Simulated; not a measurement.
# TlAuCl3: one candidate structure, part 3 of 3

Where does TlAuCl3 go from the start given, hexagonal perovskite (2H) type (P6_3/mmc, No. 194)?

DFT PBE, scalar-relativistic, plane waves, PAW. The steps go on from the part before.

### Step 4. The relaxation

Contents of input.yaml:

```yaml
crystal:
  lattice:
    - [7.1640713291, 0.0, 0.0]
    - [-3.5820356645, 6.2042677655, 0.0]
    - [0.0, 0.0, 6.2132469176]
  atoms:
    - { symbol: Tl, position: [0.3333333333, 0.6666666667, 0.75] }
    - { symbol: Tl, position: [0.6666666667, 0.3333333333, 0.25] }
    - { symbol: Au, position: [0.0, 0.0, 0.5] }
    - { symbol: Au, position: [0.0, 0.0, 0.0] }
    - { symbol: Cl, position: [0.1720522672, 0.3441045343, 0.25] }
    - { symbol: Cl, position: [0.8279477328, 0.1720522672, 0.75] }
    - { symbol: Cl, position: [0.8279477328, 0.6558954657, 0.75] }
    - { symbol: Cl, position: [0.1720522672, 0.8279477328, 0.25] }
    - { symbol: Cl, position: [0.6558954657, 0.8279477328, 0.25] }
    - { symbol: Cl, position: [0.3441045343, 0.1720522672, 0.75] }
basis:
  ecutwfc: 420
kpoints:
  mp_grid: { grid: [6, 6, 6] }
hamiltonian:
  xc: pbe
scf:
  occupations: { method: gaussian, width: 0.1 }
output:
  forces: true
  stress: true
  eigenvalues: true
relax:
  adjacent_minimum: "off"
  f_tol: 0.01
  max_steps: 80
  cell: { stress_tol: 0.05 }
```

On the command line:

```
dft run input.yaml --threads 1 --pin off --max-ram 2560MiB --backend cpu --events-out ev --progress --plain --runs-dir out
```

Log:

```text
Warning: RAYON_NUM_THREADS=1 ignored (pool sized by the plan → 1); use --threads N
Engine: dft, aarch64-unknown-linux-gnu
Pseudopotentials: kind: paw
Pseudopotential: Tl, paw, valence charge 13, recommended cutoff 420 eV (normal), Tl.paw
Pseudopotential: Au, paw, valence charge 19, recommended cutoff 420 eV (normal), Au.paw
Pseudopotential: Cl, paw, valence charge 7, recommended cutoff 420 eV (normal), Cl.paw
Functional definition: PBE
  parameter kappa = 0.804
  parameter beta = 0.06672455060314922
  exchange = pbe_x(kappa = kappa, mu = beta*pi^2/3)
  correlation = pbe_c(beta = beta)
Crystal: 10 atoms, lattice volume = 276.165 Å³
Basis set: ecut = 420 eV, 5391 PW (Γ), exchange–correlation on 96×96×90 points (8 copies of the dense FFT grid, shifted against one another)
Bands: 64, of which v1, the nominal top of the filled ones, is band 53 counted from 1 (52 counted from 0)
Symmetry: 24 space group operations
Space group: P63/mmc (ITA 194), of the structure as read, at distance tolerance 6.5e-5 Å
k-points: 28 of 216
Non-local potential: Tl, projectors of the file, l = 0: 2, l = 1: 2, l = 2: 2, l = 3: 1
Non-local potential: Au, projectors of the file, l = 0: 3, l = 1: 2, l = 2: 2, l = 3: 1
Non-local potential: Cl, projectors of the file, l = 0: 2, l = 1: 2, l = 2: 2
PAW form: soft (Blöchl's): semilocal exchange-correlation on the pseudo side does not see the compensation charge
PAW one-centre angular grid: Tl, 590 points (default); XC on 64 Gauss nodes
PAW one-centre angular grid: Au, 590 points (default); XC on 64 Gauss nodes
PAW one-centre angular grid: Cl, 110 points (default); XC on 64 Gauss nodes
Initial density: superposition of atomic densities (neutral atoms: chi_scale 0, normalization atom), corrected by the library's trained network
Initial wavefunctions: pseudopotential atomic-orbital guess
Functional: x = pbe(κ = 0.804, μ = 0.2195149727645171), c = pbe(β = 0.06672455060314922)
SCF iter   1: F=—  HF=-55668.263632 eV  |F-HF|=—  |Δ(HF+E_count)|=         —  Δρ=4.57e-3  dr2=7.64e-2  ethr=1.77e-3  ⟨swp⟩=5.9  Hψ=6591  notcnv=0  defer=34
preconditioner: auto → LDOS  [metal: Δε(μ)=0.022 eV  Ē_g=10.294 eV  σ=0.100 eV  W_gap=0.13  n_scr=70 (ndim 8)  ℏωp=21.2 eV  f_vac=0.042  D(μ)=6.40/eV (n_scr^D=46)  β→1.0]
SCF iter   2: F=—  HF=-55668.251839 eV  |F-HF|=—  |Δ(HF+E_count)|=   1.18e-2  Δρ=2.23e-3  dr2=1.86e-2  ethr=7.21e-5  ⟨swp⟩=2.2  Hψ=3276  notcnv=0  defer=46
SCF iter   3: F=—  HF=-55668.250219 eV  |F-HF|=—  |Δ(HF+E_count)|=   1.62e-3  Δρ=1.47e-3  dr2=1.19e-2  ethr=1.75e-5  ⟨swp⟩=2.5  Hψ=3033  notcnv=0  defer=46
SCF iter   4: F=—  HF=-55668.248372 eV  |F-HF|=—  |Δ(HF+E_count)|=   1.85e-3  Δρ=7.97e-4  dr2=2.33e-3  ethr=1.12e-5  ⟨swp⟩=2.0  Hψ=2833  notcnv=0  defer=46
SCF iter   5: F=—  HF=-55668.247810 eV  |F-HF|=—  |Δ(HF+E_count)|=   5.62e-4  Δρ=1.77e-4  dr2=1.44e-4  ethr=2.20e-6  ⟨swp⟩=2.0  Hψ=2836  notcnv=0  defer=46
SCF iter   6: F=—  HF=-55668.247789 eV  |F-HF|=—  |Δ(HF+E_count)|=   2.19e-5  Δρ=5.39e-5  dr2=8.17e-6  ethr=1.36e-7  ⟨swp⟩=2.3  Hψ=3095  notcnv=0  defer=46
SCF iter   7: F=—  HF=-55668.247965 eV  |F-HF|=—  |Δ(HF+E_count)|=   1.76e-4  Δρ=1.41e-5  dr2=4.56e-7  ethr=7.71e-9  ⟨swp⟩=2.0  Hψ=3173  notcnv=0  defer=46
SCF iter   8: F=-55668.247965 eV  HF=-55668.247965 eV  |F-HF|=9.28e-9  |Δ(HF+E_count)|=   1.93e-7  Δρ=3.62e-6  dr2=3.88e-8  ethr=9.43e-11  ⟨swp⟩=11.1  Hψ=8107  notcnv=0
SCF 1 converged in 8 iterations: F = -55668.247965 eV  dr2 = 3.88e-8
relax step   1: F+E_penalty+E_count = -55668.24796510 eV  Δ(F+E_penalty+E_count) = +0.000e0 eV  max|allowed force component| = 3.380e-3 eV/Å  Δτ_max = 0.0000 Å  P = -0.218 GPa  Ω = 276.165 Å³  (8 SCF iters, dr2 threshold 1.00e-7 eV, accepted)
Crystal: 10 atoms, lattice volume = 273.848 Å³
Basis set: ecut = 420 eV, 5319 PW (Γ), exchange–correlation on 96×96×90 points (8 copies of the dense FFT grid, shifted against one another)
Initial density: handed on by an earlier stage of this run
Initial wavefunctions: those handed on with the density
iter 1 solved again at ethr=1.23e-6 eV; its pass at ethr=3.10e-3 eV (dr2=1.30e-3 eV) is discarded
SCF iter   1: F=—  HF=-55668.251421 eV  |F-HF|=—  |Δ(HF+E_count)|=         —  Δρ=4.44e-4  dr2=7.93e-4  ethr=1.23e-6  ⟨swp⟩=2.5  Hψ=7116  notcnv=0
preconditioner: auto → LDOS  [metal: Δε(μ)=0.055 eV  Ē_g=10.336 eV  σ=0.100 eV  W_gap=0.29  n_scr=70 (ndim 8)  ℏωp=21.3 eV  f_vac=0.038  D(μ)=6.41/eV (n_scr^D=46)  β→1.0]
SCF iter   2: F=—  HF=-55668.251179 eV  |F-HF|=—  |Δ(HF+E_count)|=   2.41e-4  Δρ=2.57e-4  dr2=2.56e-4  ethr=7.49e-7  ⟨swp⟩=2.0  Hψ=2974  notcnv=0
SCF iter   3: F=—  HF=-55668.251082 eV  |F-HF|=—  |Δ(HF+E_count)|=   9.78e-5  Δρ=5.87e-5  dr2=9.73e-6  ethr=2.42e-7  ⟨swp⟩=2.1  Hψ=2862  notcnv=0
SCF iter   4: F=—  HF=-55668.251232 eV  |F-HF|=—  |Δ(HF+E_count)|=   1.50e-4  Δρ=1.33e-5  dr2=4.62e-7  ethr=9.18e-9  ⟨swp⟩=2.1  Hψ=2763  notcnv=0
SCF iter   5: F=-55668.251232 eV  HF=-55668.251232 eV  |F-HF|=8.73e-8  |Δ(HF+E_count)|=   1.85e-7  Δρ=6.55e-6  dr2=1.46e-7  ethr=1.94e-10  ⟨swp⟩=6.6  Hψ=6826  notcnv=0
SCF 2 converged in 5 iterations: F = -55668.251232 eV  dr2 = 1.46e-7
relax step   2: F+E_penalty+E_count = -55668.25123186 eV  Δ(F+E_penalty+E_count) = -3.267e-3 eV  max|allowed force component| = 8.122e-3 eV/Å  Δτ_max = 0.0082 Å  P = -0.095 GPa  Ω = 273.848 Å³  energy of the carried Pulay correction = +2.539e-4 eV  (5 SCF iters, dr2 threshold 2.06e-7 eV, accepted)
Crystal: 10 atoms, lattice volume = 272.581 Å³
iter 1 solved again at ethr=3.54e-7 eV; its pass at ethr=3.10e-3 eV (dr2=3.75e-4 eV) is discarded
SCF iter   1: F=—  HF=-55668.251834 eV  |F-HF|=—  |Δ(HF+E_count)|=         —  Δρ=1.89e-4  dr2=2.41e-4  ethr=3.54e-7  ⟨swp⟩=3.1  Hψ=7355  notcnv=0
preconditioner: auto → LDOS  [metal: Δε(μ)=0.058 eV  Ē_g=10.351 eV  σ=0.100 eV  W_gap=0.31  n_scr=70 (ndim 8)  ℏωp=21.3 eV  f_vac=0.037  D(μ)=6.35/eV (n_scr^D=46)  β→1.0]
SCF iter   2: F=—  HF=-55668.251781 eV  |F-HF|=—  |Δ(HF+E_count)|=   5.31e-5  Δρ=1.43e-4  dr2=8.14e-5  ethr=2.27e-7  ⟨swp⟩=2.0  Hψ=2889  notcnv=0
SCF iter   3: F=—  HF=-55668.251747 eV  |F-HF|=—  |Δ(HF+E_count)|=   3.47e-5  Δρ=5.63e-5  dr2=1.33e-5  ethr=7.68e-8  ⟨swp⟩=2.0  Hψ=2853  notcnv=0
SCF iter   4: F=—  HF=-55668.251905 eV  |F-HF|=—  |Δ(HF+E_count)|=   1.58e-4  Δρ=3.55e-5  dr2=5.75e-6  ethr=1.25e-8  ⟨swp⟩=2.0  Hψ=2149  notcnv=0
SCF iter   5: F=—  HF=-55668.251904 eV  |F-HF|=—  |Δ(HF+E_count)|=   8.60e-7  Δρ=1.51e-5  dr2=1.17e-6  ethr=5.43e-9  ⟨swp⟩=2.2  Hψ=2299  notcnv=0
SCF iter   6: F=-55668.251904 eV  HF=-55668.251904 eV  |F-HF|=1.73e-8  |Δ(HF+E_count)|=   2.34e-7  Δρ=3.85e-6  dr2=3.90e-8  ethr=3.96e-11  ⟨swp⟩=3.8  Hψ=7476  notcnv=0
SCF 3 converged in 6 iterations: F = -55668.251904 eV  dr2 = 3.90e-8
relax step   3: F+E_penalty+E_count = -55668.25190364 eV  Δ(F+E_penalty+E_count) = -6.718e-4 eV  max|allowed force component| = 3.918e-3 eV/Å  Δτ_max = 0.0015 Å  P = +0.034 GPa  Ω = 272.581 Å³  energy of the carried Pulay correction = +3.933e-4 eV  (6 SCF iters, dr2 threshold 4.19e-8 eV, accepted)
Crystal: 10 atoms, lattice volume = 272.767 Å³
iter 1 solved again at ethr=2.96e-8 eV; its pass at ethr=3.10e-3 eV (dr2=3.14e-5 eV) is discarded
SCF iter   1: F=—  HF=-55668.251779 eV  |F-HF|=—  |Δ(HF+E_count)|=         —  Δρ=5.46e-5  dr2=2.26e-5  ethr=2.96e-8  ⟨swp⟩=3.0  Hψ=6953  notcnv=0
preconditioner: auto → LDOS  [metal: Δε(μ)=0.059 eV  Ē_g=10.348 eV  σ=0.100 eV  W_gap=0.31  n_scr=70 (ndim 8)  ℏωp=21.3 eV  f_vac=0.038  D(μ)=6.36/eV (n_scr^D=46)  β→1.0]
SCF iter   2: F=—  HF=-55668.251782 eV  |F-HF|=—  |Δ(HF+E_count)|=   2.12e-6  Δρ=4.64e-5  dr2=6.88e-6  ethr=2.13e-8  ⟨swp⟩=2.0  Hψ=2890  notcnv=0
SCF iter   3: F=—  HF=-55668.251946 eV  |F-HF|=—  |Δ(HF+E_count)|=   1.64e-4  Δρ=2.38e-5  dr2=3.69e-6  ethr=6.49e-9  ⟨swp⟩=2.0  Hψ=2890  notcnv=0
SCF iter   4: F=—  HF=-55668.251945 eV  |F-HF|=—  |Δ(HF+E_count)|=   4.46e-7  Δρ=1.62e-5  dr2=1.55e-6  ethr=3.48e-9  ⟨swp⟩=1.0  Hψ=1792  notcnv=0
SCF iter   5: F=—  HF=-55668.251945 eV  |F-HF|=—  |Δ(HF+E_count)|=   2.69e-7  Δρ=6.29e-6  dr2=2.15e-7  ethr=1.47e-9  ⟨swp⟩=2.0  Hψ=2296  notcnv=0
SCF iter   6: F=-55668.251945 eV  HF=-55668.251945 eV  |F-HF|=1.08e-9  |Δ(HF+E_count)|=   5.01e-8  Δρ=9.13e-7  dr2=2.58e-9  ethr=8.58e-12  ⟨swp⟩=3.0  Hψ=7252  notcnv=0
SCF 4 converged in 6 iterations: F = -55668.251945 eV  dr2 = 2.58e-9
relax step   4: F+E_penalty+E_count = -55668.25194510 eV  Δ(F+E_penalty+E_count) = -4.146e-5 eV  max|allowed force component| = 2.358e-3 eV/Å  Δτ_max = 0.0002 Å  P = +0.005 GPa  Ω = 272.767 Å³  energy of the carried Pulay correction = +3.722e-4 eV  (6 SCF iters, dr2 threshold 9.10e-9 eV, accepted)
Initial wavefunctions: pseudopotential atomic-orbital guess (no wavefunctions were taken with the density)
iter 1 solved again at ethr=2.67e-7 eV; its pass at ethr=3.10e-3 eV (dr2=2.83e-4 eV) is discarded
SCF iter   1: F=—  HF=-55668.251395 eV  |F-HF|=—  |Δ(HF+E_count)|=         —  Δρ=1.82e-5  dr2=1.56e-7  ethr=2.67e-7  ⟨swp⟩=3.1  Hψ=11016  notcnv=0
eigensolver tolerance schedule: the retry pair's looser diagonalisation over-reported the residual by 1812.05 of it (diagonalisation noise at 0.19 of the residual, at the tolerance the schedule requests for it); recorded, not acted on — ethr = c·dr2/N_el stays at c = 1.0e-1
preconditioner: auto → LDOS  [metal: Δε(μ)=0.059 eV  Ē_g=10.348 eV  σ=0.100 eV  W_gap=0.31  n_scr=70 (ndim 8)  ℏωp=21.3 eV  f_vac=0.039  D(μ)=6.36/eV (n_scr^D=46)  β→1.0]
SCF iter   2: F=—  HF=-55668.251575 eV  |F-HF|=—  |Δ(HF+E_count)|=   1.81e-4  Δρ=4.65e-6  dr2=4.12e-8  ethr=1.47e-10  ⟨swp⟩=2.2  Hψ=3324  notcnv=0
SCF iter   3: F=—  HF=-55668.251575 eV  |F-HF|=—  |Δ(HF+E_count)|=   1.65e-8  Δρ=1.21e-6  dr2=4.51e-9  ethr=3.89e-11  ⟨swp⟩=2.0  Hψ=3279  notcnv=0
SCF iter   4: F=-55668.251575 eV  HF=-55668.251575 eV  |F-HF|=7.28e-12  |Δ(HF+E_count)|=   1.40e-9  Δρ=2.05e-7  dr2=7.28e-11  ethr=1.00e-12  ⟨swp⟩=5.7  Hψ=8782  notcnv=0
SCF 5 converged in 4 iterations: F = -55668.251575 eV  dr2 = 7.28e-11
relax step   5: F+E_penalty+E_count = -55668.25157529 eV  Δ(F+E_penalty+E_count) = +3.698e-4 eV  max|allowed force component| = 2.340e-3 eV/Å  Δτ_max = 0.0000 Å  P = +0.006 GPa  Ω = 272.767 Å³  stress off target by 1.56e-2 GPa  SCF on the basis re-selected at this cell (its energy is not comparable with the rows above)  (4 SCF iters)
basis re-selected at this cell: Δ(F+E_penalty+E_count) = +3.698e-4 eV, ΔP = +0.000 GPa vs the last step (what re-selecting the basis moved, of the pressure what is left beyond the Pulay correction that the steps carried, after the strain that the cell walked since its last selection, with what the two solves' SCF thresholds leave and, on support functions, any second-order correction that the steps lacked; it is no measure of the basis error at this ecutwfc). This SCF's stress stands 1.56e-2 GPa from its target on what of the cell is left free (relax.cell.stress_tol is 5.00e-2 GPa) and its largest allowed force component is 2.34e-3 eV/Å (relax.f_tol is 1.00e-2 eV/Å): within both
SCF converged after 4 iterations
Free energy (F): -55668.251575 eV
Harris-Foulkes:  -55668.251575 eV  (|F-HF|=7.28e-12)
Internal energy: -55668.219764 eV  (E = F + TS)
E sigma→0 (E₀):  -55668.235670 eV
Entropy (-TS):   -0.031811 eV (-3.181 meV/atom)
Fermi energy:    5.303869 eV
--- Per-component energies (eV) ---
  E_band       = -1075.473539
  E_kinetic    = 2828.779407
  E_local      = -10958.783924  (includes V_loc(G=0)·N_el)
  E_nonlocal   = 960.768337
  E_hartree    = 4446.637492
  E_xc         = -1553.466415
  E_vxc        = -1556.576595  (∫ρ·V_xc dr)
  E_paw        = -43693.356542  (= ΣΔE_a)
  E_vpaw       = -1242.938678  (= ΣTr[D̂ρ^β])
  E_aug_tail   = 0.003460  (compensation charges beyond the density's cutoff)
  E_ewald      = -7698.801580
  E_smearing   = -0.031811  (= −TS)
  E_closure    = 0.000000  (closes the sum)
  Σ components = -55668.251575   (vs F -55668.251575, Δ=0.00e0)
--- Forces (eV/Å), atoms counted from 1 ---
  atom   1  Tl     0.00000000    -0.00000000    -0.00000000
  atom   2  Tl     0.00000000     0.00000000     0.00000000
  atom   3  Au    -0.00000000     0.00000000     0.00000000
  atom   4  Au     0.00000000     0.00000000    -0.00000000
  atom   5  Cl    -0.00000000    -0.00234007     0.00000000
  atom   6  Cl     0.00202656    -0.00117004    -0.00000000
  atom   7  Cl     0.00000000     0.00234007    -0.00000000
  atom   8  Cl    -0.00202656     0.00117004     0.00000000
  atom   9  Cl     0.00202656     0.00117004     0.00000000
  atom  10  Cl    -0.00202656    -0.00117004     0.00000000
  max |Σ_I F_I| component: 2.52e-17 eV/Å
--- Stress (GPa, compression-positive) ---
        0.000657       0.000000       0.000000
        0.000000       0.000657      -0.000000
        0.000000      -0.000000       0.015588
  P = ⅓ Tr σ = 0.0056 GPa (0.056 kbar)
--- Band table (eV; the first three rows and the last of 28) ---
  k-point 0: bands = ["-99.1148", "-99.1137", "-50.6864", "-50.6400", "-50.5594", "-50.5594", "-50.5555", "-50.5555", "-9.6315", "-9.1592", "-9.0167", "-9.0167", "-8.9825", "-8.9825", "-5.0710", "-5.0710", "-5.0655", "-5.0605", "-5.0605", "-5.0529", "-5.0483", "-5.0483", "-5.0391", "-5.0391", "-0.7308", "0.3780", "0.4790", "0.4790", "0.6520", "1.1571", "1.1814", "1.1814", "1.5590", "1.5590", "1.7335", "1.9539", "2.1165", "2.1165", "2.3215", "2.3215", "2.7230", "2.7230", "3.1795", "3.3936", "3.4141", "3.4141", "3.4270", "3.4270", "3.7988", "3.8657", "4.9331", "4.9331", "5.6649", "5.6649", "7.7286", "8.1284", "9.5679", "10.0540", "10.0540", "10.0726", "10.0726", "10.5798", "10.9980", "12.7825"]
  k-point 1: bands = ["-99.1147", "-99.1137", "-50.6833", "-50.6431", "-50.5592", "-50.5592", "-50.5557", "-50.5557", "-9.6011", "-9.1921", "-9.0144", "-9.0144", "-8.9848", "-8.9848", "-5.0691", "-5.0691", "-5.0650", "-5.0599", "-5.0599", "-5.0547", "-5.0478", "-5.0478", "-5.0398", "-5.0398", "-0.6232", "0.2173", "0.5466", "0.5466", "0.9413", "1.0484", "1.1519", "1.1519", "1.4361", "1.4361", "1.5643", "1.8886", "1.8886", "1.8935", "2.4947", "2.4947", "2.8666", "2.8666", "3.3462", "3.4228", "3.4255", "3.4255", "3.4659", "3.4659", "3.6916", "3.8312", "4.9539", "4.9539", "5.6130", "5.6130", "7.7784", "8.0183", "9.8348", "9.9709", "10.0594", "10.0594", "10.1710", "10.1710", "11.7502", "12.1134"]
  k-point 2: bands = ["-99.1145", "-99.1139", "-50.6748", "-50.6517", "-50.5584", "-50.5584", "-50.5565", "-50.5565", "-9.5171", "-9.2810", "-9.0081", "-9.0081", "-8.9910", "-8.9910", "-5.0647", "-5.0647", "-5.0637", "-5.0593", "-5.0593", "-5.0583", "-5.0465", "-5.0465", "-5.0418", "-5.0418", "-0.3261", "0.1239", "0.7400", "0.7400", "0.7804", "0.9371", "1.0968", "1.0968", "1.2597", "1.2597", "1.4951", "1.4951", "1.5954", "1.9020", "2.8007", "2.8007", "3.0291", "3.0291", "3.4501", "3.4501", "3.4777", "3.4821", "3.5013", "3.5013", "3.5040", "3.7394", "5.0539", "5.0539", "5.4634", "5.4634", "7.5557", "8.4697", "9.2299", "10.0843", "10.0843", "10.2761", "10.3445", "10.3445", "11.7006", "11.7006"]
  k-point 27: bands = ["-99.1142", "-99.1142", "-50.6633", "-50.6633", "-50.5575", "-50.5575", "-50.5575", "-50.5575", "-9.2077", "-9.2077", "-9.2013", "-9.2013", "-9.0005", "-9.0005", "-5.0678", "-5.0678", "-5.0655", "-5.0655", "-5.0602", "-5.0602", "-5.0551", "-5.0551", "-5.0506", "-5.0506", "0.1062", "0.1062", "0.5941", "0.5941", "0.6201", "0.6201", "1.0982", "1.0982", "1.4262", "1.4262", "1.5049", "1.5049", "2.2002", "2.2002", "2.7445", "2.7445", "2.9016", "2.9016", "2.9367", "2.9367", "3.7252", "3.7252", "3.7788", "3.7788", "3.8454", "3.8454", "4.7183", "4.7183", "5.2215", "5.2215", "8.7876", "8.7876", "8.8672", "8.8672", "9.4040", "9.4040", "9.5330", "9.5330", "12.7641", "12.7641"]
--- Relaxed structure (4 steps of the walk, 4 accepted, 1 SCFs on fresh bases) ---
  F+E_penalty+E_count = -55668.25157529 eV   max|allowed force component| = 2.340e-3 eV/Å   (the final SCF, on the basis selected at the relaxed cell)
  cell:  # Å, volume = 272.7667 Å³
    - [7.111343920650949, -2.865523757123248e-11, 0.0]
    - [-3.5556719603006584, 6.158604490346079, 0.0]
    - [0.0, 0.0, 6.228126376977599]
  atoms:
    - { symbol: Tl, position: [0.33333333333333337, 0.666666666666667, 0.7500000000000001] }
    - { symbol: Tl, position: [0.6666666666666669, 0.33333333333333337, 0.25] }
    - { symbol: Au, position: [-3.346593177287516e-21, 8.737551419770169e-22, 0.5] }
    - { symbol: Au, position: [-3.3465931772875344e-21, 8.737551419769535e-22, -9.169992481718995e-36] }
    - { symbol: Cl, position: [0.17284803190741968, 0.3456960638148393, 0.25] }
    - { symbol: Cl, position: [0.8271519680925804, 0.1728480319074197, 0.7500000000000001] }
    - { symbol: Cl, position: [0.8271519680925803, 0.6543039361851608, 0.7500000000000001] }
    - { symbol: Cl, position: [0.17284803190741965, 0.8271519680925804, 0.25] }
    - { symbol: Cl, position: [0.6543039361851607, 0.8271519680925805, 0.25] }
    - { symbol: Cl, position: [0.3456960638148393, 0.17284803190741965, 0.7500000000000001] }
```

Wall time 2.2 min (1 thread of Arm Neoverse V2, shared host); peak memory 0.71 GiB.

The steps of the relaxation:

```csv
step,energy from step 1 (eV/cell),largest force component (eV/Å),pressure (GPa),volume (Å³)
1,0.0000,0.0034,-0.22,276.17
2,-0.0033,0.0081,-0.09,273.85
3,-0.0039,0.0039,0.03,272.58
4,-0.0040,0.0024,0.01,272.77
5,-0.0036,0.0023,0.01,272.77
```

Step 1 is the start. Step 5 repeats the geometry before it on a plane-wave basis chosen anew for that cell, so its energy need not be comparable with the rows above.

|  | before | after | change |
| --- | --- | --- | --- |
| a (Å) | 7.164 | 7.111 | -0.7 % |
| b (Å) | 7.164 | 7.111 | -0.7 % |
| c (Å) | 6.213 | 6.228 | +0.2 % |
| volume (Å³/atom) | 27.62 | 27.28 | -1.2 % |
| shortest distance (Å) | 2.640 | 2.638 | -0.1 % |
| space group (0.01 Å) | P6_3/mmc | P6_3/mmc | same |

The run keeps the 24 symmetry operations of the start, so it could not have lowered the symmetry.

### Step 5. Results

What follows sums up all 3 parts. Changes of volume or cell count from the first structure of part 1.

Formation energies count from the elements, computed with the same settings in runs not shown here.

```
                          quantity                                                                       value
                              cell  a = 7.111 Å, b = 7.111 Å, c = 6.228 Å, α = 90.00°, β = 90.00°, γ = 120.00°
                       space group                                                          P6_3/mmc (No. 194)
                            volume                                                               27.28 Å³/atom
                   gap on the mesh                                                                none (metal)
formation energy from the elements                                                              -0.462 eV/atom
```

**Reading.** The space group stayed P6_3/mmc, and from the first guess the volume went from 25.45 to 27.28 Å³/atom. With -0.46 eV/atom it lies under the elements, which doesn't yet make it stable against other compounds of them. Spin-orbit coupling is left out for Au, Tl.
